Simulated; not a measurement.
A first try at a ladder of methods at one geometry of C2H7BTe, SMILES BC[Te]C, using the Python package of the program (0.2.0).

Contents of `c2h7bte.xyz`:
```text
11

B    -0.45730    1.62330    0.05180
C     0.57380    0.85760   -0.79240
Te    1.57090   -0.51750    0.47810
C    -0.03710   -1.79360    0.57280
H    -1.64690    1.59030   -0.26680
H    -0.17230    2.35140    0.95460
H     1.33790    1.57470   -1.21820
H     0.12060    0.32200   -1.62110
H     0.13530   -2.68450    1.22410
H    -0.38910   -2.11640   -0.42680
H    -0.97040   -1.26410    1.06450
```

Script `c2h7bte.py`:
```python
import dft


def main() -> None:
    mol = dft.Crystal.molecule_from_extxyz('c2h7bte.xyz')

    model = mol.calculation().basis(gaussian='def2-SVP')

    methods = ['mp2', 'ccsd', 'ccsd_t']
    batch = dft.Session.batch([model.correlation(m).input() for m in methods])
    reports = sorted(batch.plan().execute().molecular_reports, key=lambda each: each['member'])
    print(f'Hartree-Fock reference {reports[0]["reference_energy_ev"] / 27.211386246:.6f} Ha')
    best = reports[-1]['free_energy_ev'] - reports[-1]['reference_energy_ev']
    for method, each in zip(methods, reports):
        gained = each['energy_ev'] - each['reference_energy_ev']
        print(f'{method:8s} total {each["free_energy_ev"] / 27.211386246:.6f} Ha  correlation {gained:9.4f} eV  ({100 * gained / best:.1f} % of the last)')


if __name__ == '__main__':
    main()
```

```console
$ python c2h7bte.py
Hartree-Fock reference -371.363192 Ha
Traceback (most recent call last):
  File "c2h7bte.py", line 20, in <module>
    main()
    ~~~~^^
  File "c2h7bte.py", line 15, in main
    gained = each['energy_ev'] - each['reference_energy_ev']
             ~~~~^^^^^^^^^^^^^
KeyError: 'energy_ev'
$ echo $?
1
```

Find the fault and give the corrected script.

The fault: the report has no such key (the free energy stands under free_energy_ev). The change:

```diff
--- before
+++ after
@@ -14,3 +14,3 @@
     for method, each in zip(methods, reports):
-        gained = each['energy_ev'] - each['reference_energy_ev']
+        gained = each['free_energy_ev'] - each['reference_energy_ev']
         print(f'{method:8s} total {each["free_energy_ev"] / 27.211386246:.6f} Ha  correlation {gained:9.4f} eV  ({100 * gained / best:.1f} % of the last)')
```

With that change:

```console
$ python c2h7bte.py
Hartree-Fock reference -371.363192 Ha
mp2      total -371.861327 Ha  correlation  -13.5549 eV  (87.6 % of the last)
ccsd     total -371.915158 Ha  correlation  -15.0197 eV  (97.0 % of the last)
ccsd_t   total -371.932082 Ha  correlation  -15.4803 eV  (100.0 % of the last)
```

Total energies depend on the basis set; only differences at equal settings carry meaning. The geometry is a force-field or estimated start, not a minimum of this method, and the basis set is short of its limit. A lower total doesn't mark the better method: functionals have no common bound, and MP2 and coupled cluster aren't variational. def2 sets replace the cores of elements past krypton by effective core potentials. Inner cores stay frozen; a filled d shell under the valence of the heavier atoms is correlated with it.

Cost: two timed runs behind this (inputs of 11 atoms; 1 unconverged or failed) lasted 40 s of wall time each, on one thread of Arm Neoverse V1. The hosts were shared, so the times are rough. The program was a development build.
